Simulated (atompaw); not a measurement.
# A PAW (atompaw) potential for Rb, from input to tests

Aim: build the potential from the settings below, then test how well it stands in for the atom: scattering, ghost states and the plane-wave cutoff that it needs.

The numbers are computed with atompaw 4.2.0.5 (PBE, scalar-relativistic, spin-unpolarised reference atom).

### 1 The design

Typed settings, in words:

```json
{
 "element": "rubidium (Rb, Z = 37)",
 "type": "PAW",
 "frozen core": "[Kr]",
 "valence charge": "1",
 "reference configuration": "5s1 5p0",
 "partial waves": "5s (bound); 5s channel at 1.2 Ry; 5p (bound, empty); 5p channel at 1.95 Ry; 4d channel at 0.35 Ry; 4d channel at 1.4 Ry",
 "local potential": "bessel scheme, radius 2.40 bohr",
 "core correction": "smooth core density matched at 1.90 bohr",
 "augmentation charge": "sinc compensation charge, radius 2.80 bohr; PAW radius 3.00 bohr; waves and projectors: bloechl"
}
```

The outer shells as boxes (Hund's rule for the drawing; the calculation is spin-unpolarised):

```
[Kr] core
5s [↑ ]
5p [  ][  ][  ]
```

The nodes and maxima of the atom's own shells, from an earlier all-electron run, set the scale for the radii.

All-electron outer shells of the reference configuration (PBE, scalar-relativistic, ld1.x):

```csv
shell,level (eV),outermost node (bohr),outermost maximum (bohr)
4s,-31.89,0.62,1.25
4p,-15.96,0.64,1.42
5s,-2.23,1.79,4.38
5p,-0.75,2.21,6.21
```

### 2 Generating the potential

File Rb.input:

```
Rb 37
GGA-PBE scalarrelativistic loggrid 1500 logderivrange -2 5 176
5 5 3 0 0 0
5 0 1
5 1 0
0 0 0
c
c
c
c
v
c
c
c
v
c
2
3.00 2.80 2.40 1.90
y
1.2
n
y
1.95
n
y
0.35
y
1.4
n
bloechl sinc
bessel
PWSCFOUT
UPFDX 0.0125d0 UPFXMIN -7.d0 UPFZMESH 37.d0
END
```

Run with:

```
$ atompaw < Rb.input > Rb.log
```

Output in the file Rb (summary file):

```text
 Completed calculations for Rb (AE)

 Exchange-correlation type: GGA, Perdew-Burke-Ernzerhof

 Radial integration grid is logarithmic 
 r0 =   2.3004967E-04 h =   8.5118378E-03   n =      1500 rmax =   8.0000000E+01

 Scalar relativistic calculation

 AEatom converged in  35 iterations
   nz     =  37.00
   delta  =       9.099722512656E-15

 All Electron Orbital energies:         
  n  l      occupancy      energy
  1  0      2.0000000E+00 -1.1049653E+03
  2  0      2.0000000E+00 -1.4760271E+02
  3  0      2.0000000E+00 -2.1902673E+01
  4  0      2.0000000E+00 -2.3441379E+00
  5  0      1.0000000E+00 -1.6401295E-01
  2  1      6.0000000E+00 -1.3084553E+02
  3  1      6.0000000E+00 -1.6528056E+01
  4  1      6.0000000E+00 -1.1733486E+00
  5  1      0.0000000E+00 -5.5035104E-02
  3  2      1.0000000E+01 -7.6411717E+00

 Total energy
   Total                    :    -5962.39294121811599

 ---
 Completed calculations for Rb (SC)

 Exchange-correlation type: GGA, Perdew-Burke-Ernzerhof

 Radial integration grid is logarithmic 
 r0 =   2.3004967E-04 h =   8.5118378E-03   n =      1500 rmax =   8.0000000E+01

 Scalar relativistic calculation

 SCatom converged in   3 iterations
   nz     =  37.00
   delta  =       6.226079947027E-17

 Valence Electron Orbital energies:         
  n  l      occupancy      energy
   5  0      1.0000000E+00 -1.6401295E-01
   5  1      0.0000000E+00 -5.5035104E-02

 Total energy
   Total                    :    -5962.39294122064257
   Valence                  :     -201.36556467342055

 PAW parameters: 
       lmax =            2
         rc =    3.0189097798749014     
        irc =         1115
   rc_shape =    2.8201658468882842     
    rc_vloc =    2.4195198412346763     
    rc_core =    1.9063912569511665     
   Vloc: truncated form - Vps(r)=A.sin(qr)/r for r<rc
   Projector type: Bloechl + Gram-Schmidt ortho.
   Sinc^2 compensation charge shape zeroed at   2.8202E+00

 Number of basis functions     6
 No.   n  nodes  l      Energy         Cp coeff         Occ
  1    5    4    0   -0.1640130E+00 -0.1621472E+02  0.1000000E+01
  2  999    5    0    0.1200000E+01 -0.1874925E+00  0.0000000E+00
  3    5    3    1   -0.5503510E-01 -0.7953237E+02  0.0000000E+00
  4  999    4    1    0.1950000E+01  0.2671299E+01  0.0000000E+00
  5  999    1    2    0.3500000E+00  0.2767442E+01  0.0000000E+00
  6  999    2    2    0.1400000E+01  0.3479987E+01  0.0000000E+00

 Eigenvalues of overlap operator (in the basis of projectors):
    1        5.28608019E-02
    2        1.04689312E-01
    3        8.30266987E-01
    4        1.14331118E+00
    5        8.08900166E+01
    6        5.82571580E+03

 Orbital leakage outside PAW augmentation regions
   orb  is_core?  %out_of_sphere
   1 0    T           0.00
   2 0    T           0.00
   3 0    T           0.00
   4 0    T           1.02
   5 0    F          90.17
   2 1    T           0.00
   3 1    T           0.00
   4 1    T           4.75
   5 1    F          97.73
   3 2    T           0.00

 Summary of PAW energies
   Total valence energy     :   -201.36556413774429
   Smooth energy            :     -7.23088747466336
   One center               :   -194.13467666308094
   Smooth kinetic           :      0.11325498361123
   Vloc energy              :      0.00107583279992
   Smooth exch-corr         :     -8.45369027862460
   One-center xc            :   -192.87049535318110
```

It took 4.6 s on 1 thread of Intel Xeon 6975P-C, shared host.

Partial waves on a coarse radial grid (AE all-electron, PS pseudo):

| r (bohr) | 5s AE | 5s PS |
| --- | --- | --- |
| 0.115 | -0.0738 | 0.0003 |
| 0.231 | 0.0266 | 0.0007 |
| 0.346 | 0.1124 | 0.0011 |
| 0.462 | 0.0942 | 0.0018 |
| 0.577 | 0.0202 | 0.0028 |
| 0.692 | -0.0633 | 0.0042 |
| 0.808 | -0.1325 | 0.0062 |
| 0.923 | -0.1774 | 0.0091 |
| 1.038 | -0.1983 | 0.0130 |
| 1.154 | -0.1982 | 0.0185 |
| 1.269 | -0.1813 | 0.0257 |
| 1.385 | -0.1516 | 0.0352 |
| 1.500 | -0.1135 | 0.0473 |
| 1.615 | -0.0701 | 0.0622 |
| 1.731 | -0.0235 | 0.0803 |
| 1.846 | 0.0235 | 0.1013 |
| 1.962 | 0.0703 | 0.1256 |
| 2.077 | 0.1150 | 0.1522 |
| 2.192 | 0.1575 | 0.1807 |
| 2.308 | 0.1975 | 0.2108 |
| 2.423 | 0.2342 | 0.2410 |
| 2.538 | 0.2679 | 0.2708 |
| 2.654 | 0.2987 | 0.2997 |
| 2.769 | 0.3262 | 0.3264 |
| 2.885 | 0.3510 | 0.3510 |
| 3.000 | 0.3728 | 0.3728 |

### 3 Scattering by logarithmic derivatives

Taken from the files of the generation run. The phase is arctan(r·u′/u) with u = r·R, unwrapped, with energies in Ry. A pole is an energy at which the radial function vanishes at the test radius. The pseudo phase is shifted by a multiple of π to meet the all-electron one at the reference energy. Levels narrower than the energy grid can be missing from the poles. The last column is the largest difference on the grid between −1 and +1 Ry.

| channel | radius (bohr) | reference (Ry) | poles AE | poles PS | window around the reference with phases within 0.05 rad (Ry) | largest difference near zero (rad) |
| --- | --- | --- | --- | --- | --- | --- |
| s | 3.02 | -0.16 | 2.78 | -1.50, 2.85 | -1.3 to 4.6 | 0.005 |
| p | 3.02 | -0.06 | -0.97, 3.80 | -0.83, 4.02 | above -0.7 | 0.069 |
| d | 3.02 | 0.35 | 1.02 | 1.02 | the whole range | 0.000 |

Phases (rad) along the scan:

| E (Ry) | p AE | p PS | d AE | d PS |
| --- | --- | --- | --- | --- |
| -2.00 | 1.255 | 1.313 | 1.335 | 1.335 |
| -1.52 | 0.992 | 1.229 | 1.299 | 1.299 |
| -1.04 | -1.505 | -0.485 | 1.238 | 1.238 |
| -0.56 | -1.747 | -1.734 | 1.109 | 1.109 |
| -0.08 | -1.860 | -1.860 | 0.612 | 0.612 |
| 0.40 | -2.015 | -2.012 | -1.093 | -1.093 |
| 0.88 | -2.392 | -2.378 | -1.520 | -1.520 |
| 1.36 | -3.509 | -3.494 | -1.668 | -1.668 |
| 1.84 | -4.262 | -4.262 | -1.790 | -1.790 |
| 2.32 | -4.495 | -4.494 | -1.982 | -1.981 |
| 2.80 | -4.600 | -4.596 | -2.587 | -2.575 |
| 3.28 | -4.663 | -4.655 | -3.971 | -3.950 |
| 3.76 | -4.709 | -4.695 | -4.408 | -4.398 |
| 4.24 | -4.747 | -4.726 | -4.552 | -4.545 |
| 4.72 | -4.785 | -4.752 | -4.627 | -4.619 |

### 4 Plane-wave convergence, by spherical Bessel functions

A separate test, outside the generator: the pseudo-atom's Hamiltonian at the reference potential is diagonalised in spherical Bessel functions j_l(qr) that vanish at 20 bohr, with q² up to the cutoff.

All-electron valence levels (Ry): 5s -0.1640, 5p -0.0550. The lowest levels of each channel (Ry) by cutoff; the last column sums, over occupied levels, occupation times the distance from the level at 400 Ry. A positive value at high cutoff is not a bound level.

| cutoff (Ry) | s #1 | s #2 | p #1 | p #2 | d #1 | f #1 | Σ f·Δε (mRy) |
| --- | --- | --- | --- | --- | --- | --- | --- |
| 8 | -1.0626 | -0.1636 | -0.4356 | -0.0538 | 0.0042 | 0.0811 | 0.4 |
| 10 | -1.4157 | -0.1639 | -0.7116 | -0.0543 | 0.0037 | 0.0811 | 0.1 |
| 12 | -1.5308 | -0.1639 | -0.8884 | -0.0544 | 0.0035 | 0.0811 | 0.1 |
| 400 | -1.5483 | -0.1640 | -0.9748 | -0.0546 | 0.0035 | 0.0811 | 0.0 |

The sum stays within 10 mRy from 8 Ry and within 1 mRy from 8 Ry. The sum leaves out empty levels, which can need more. Ghost test: ghost states, bound below the all-electron valence or empty levels of the same l: s at -21.1 eV, p at -13.3 eV.

### 5 Outcome

| quantity | value |
| --- | --- |
| cutoffs for 10 and 1 mRy, occupied levels | 8 Ry and 8 Ry |
| bound ghosts | s at -21.07 eV, p at -13.26 eV |
| largest phase difference near zero energy, channels read | 0.069 rad |
| lowest eigenvalue of the overlap (Bessel basis) | 0.050 (s) |
| share of valence orbitals outside the PAW sphere | 5s 90 %, 5p 98 % |
| UPF file | written |

A bound ghost (s, p) makes it unfit for use: electrons can fall into a state that the atom doesn't have. The potential is soft on the atom at that tolerance: the looser tolerance needs 8 Ry. Of the channels read, p scatters worst near zero energy, by up to 0.07 rad. The pseudo curves have a pole with no partner nearby in the atom's: s at -1.50 Ry.
